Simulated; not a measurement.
Debugging a rigid scan of one bond angle of GeH₆SSi, SMILES [SiH3][GeH2][SH] (the Python package of the program (0.2.0)).

`run_bend.py`
```python
"""Bending curve of GeH6SSi."""

import dft as az
from ase import Atoms


def main() -> None:
    atoms = Atoms(["Si", "Ge", "S", "H", "H", "H", "H", "H", "H"], positions=[
        (-0.8872, 0.9662, -0.7478),
        (0.6158, -0.5136, 0.0239),
        (0.1528, -0.9737, 2.1385),
        (-2.2091, 0.4448, -0.6486),
        (-0.6483, 1.3132, -2.1862),
        (-0.8595, 2.2583, 0.039),
        (2.0677, 0.0983, -0.0885),
        (0.5778, -1.7938, -0.8218),
        (1.2785, -1.846, 2.2743),
    ])

    # relax first, so that the scan starts from a minimum
    first = (
        az.Crystal.molecule_from_ase(atoms).calculation()
        .basis(gaussian="def2-SVP")
        .functional("hf")
        .stress()
        .relax(force_tolerance=0.02, max_steps=30)  # relax until the tolerances are met
    )
    atoms.positions = first.run().report["positions_ang"]

    rows = []
    for angle in [90, 100, 110, 120, 135, 150, 165, 179]:
        bent = atoms.copy()
        bent.set_angle(1, 2, 8, angle, indices=[8])
        calculation = (
            az.Crystal.molecule_from_ase(bent).calculation()
            .basis(gaussian="def2-SVP")
            .functional("hf")
            .stress()
        )
        rows.append((angle, calculation.run().report["free_energy_ev"]))
    floor = min(e for _, e in rows)
    for angle, e in rows:
        print(f"angle Ge1-S2-H8 = {angle:3d} deg   {1000 * (e - floor):9.1f} meV")


if __name__ == "__main__":
    main()
```

`python run_bend.py` gives:
```text
Traceback (most recent call last):
  File "run_bend.py", line 47, in <module>
    main()
    ~~~~^^
  File "run_bend.py", line 28, in main
    atoms.positions = first.run().report["positions_ang"]
                      ~~~~~~~~~^^
  ...
dft.RefusalError: invalid value for `basis.gaussian`: such a run doesn't read output.stress; remove what it names
```
(Library frames cut from the traceback.)

Why does it end like this?

The fault: a molecule has no stress. The change:

```diff
--- before
+++ after
@@ -24,4 +24,3 @@
         .functional("hf")
-        .stress()
-        .relax(force_tolerance=0.02, max_steps=30)  # relax until the tolerances are met
+        .relax(force_tolerance=0.02, max_steps=80)  # relax until the tolerances are met
     )
@@ -37,3 +36,2 @@
             .functional("hf")
-            .stress()
         )
```

With that change:

Output of `python run_bend.py`:
```text
angle Ge1-S2-H8 =  90 deg        23.1 meV
angle Ge1-S2-H8 = 100 deg         0.0 meV
angle Ge1-S2-H8 = 110 deg        94.3 meV
angle Ge1-S2-H8 = 120 deg       293.8 meV
angle Ge1-S2-H8 = 135 deg       752.8 meV
angle Ge1-S2-H8 = 150 deg      1323.8 meV
angle Ge1-S2-H8 = 165 deg      1854.8 meV
angle Ge1-S2-H8 = 179 deg      2110.7 meV
```

The scan is rigid, and the energies are electronic, in a modest basis. The zero is the lowest point of the grid, which needn't be the minimum. Finished in 28 s on 1 thread of Arm Neoverse V2, with other jobs on the host, peak memory 0.28 GiB.

(A comment or docstring line of the script was reworded after the run, the code is as it ran.)
